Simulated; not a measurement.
# GaF: the effect of target pressure

The system is GaF.

```
Ga F
1.0
     0.00000    2.84624    2.84624
     2.84624    0.00000    2.84624
     2.84624    2.84624    0.00000
Ga F
1 1
Direct
  0.25000 0.25000 0.25000
  0.00000 0.00000 0.00000
```

The cell was built by a generator and needn't be a form met in nature.

Alike in all runs:

| Quantity | Value |
| --- | --- |
| Program | unnamed code |
| Task | relaxation of cell and atoms |
| Functional | PBE |
| Potentials or basis | built-in PAW |
| Cutoff | 420 eV (not typed: the program's choice for these potentials) |
| k mesh | 8 × 8 × 8 |
| Occupations | fermi-dirac, width 0.05 eV |
| Spin | no spin polarisation |

Each run relaxes the cell or the atoms first.

| target pressure | relaxed volume (Å³/atom) | gap on the mesh (eV) |
| --- | --- | --- |
| 0 GPa | 23.06 | 2.27 |
| 2 GPa | 21.58 | 1.99 |
| 5 GPa | 20.01 | 1.64 |
| 10 GPa | 18.24 | 1.16 |
| 20 GPa | 16.04 | 0.39 |
| 30 GPa | ? | ? |

What does the run with target pressure 30 GPa give?

Relaxed volume 14.57 Å³/atom; gap on the mesh none.

Worked out: In Murnaghan's law V^(-B') rises as a straight line in P. The other rows fit best with B' = 3.5, V0 = 23.05 Å³/atom and B0 = 27 GPa, which gives 14.70 Å³/atom at 30 GPa, against the run's 14.57.

Caveats: the plane-wave basis is chosen anew once the cell has moved, so the energies of steps on either side of that aren't comparable; the volume moved by over 15 % (some runs).

A k mesh can miss the band edges.

A gap of «none» marks a metal or a gap under the smearing width.

Timing: 6 timed runs behind this (PBE cell relaxation; inputs of 2 atoms) took 1.1 to 6.2 s of wall time each (median 4.8 s), on 2 threads of Intel Xeon 6975P-C (Granite Rapids). Launch command: `dft run input.yaml --threads 2 --pin off --max-ram 5632MiB --backend cpu --events-out ev --progress --plain --runs-dir out`. The hosts were shared, and the program was a development build.
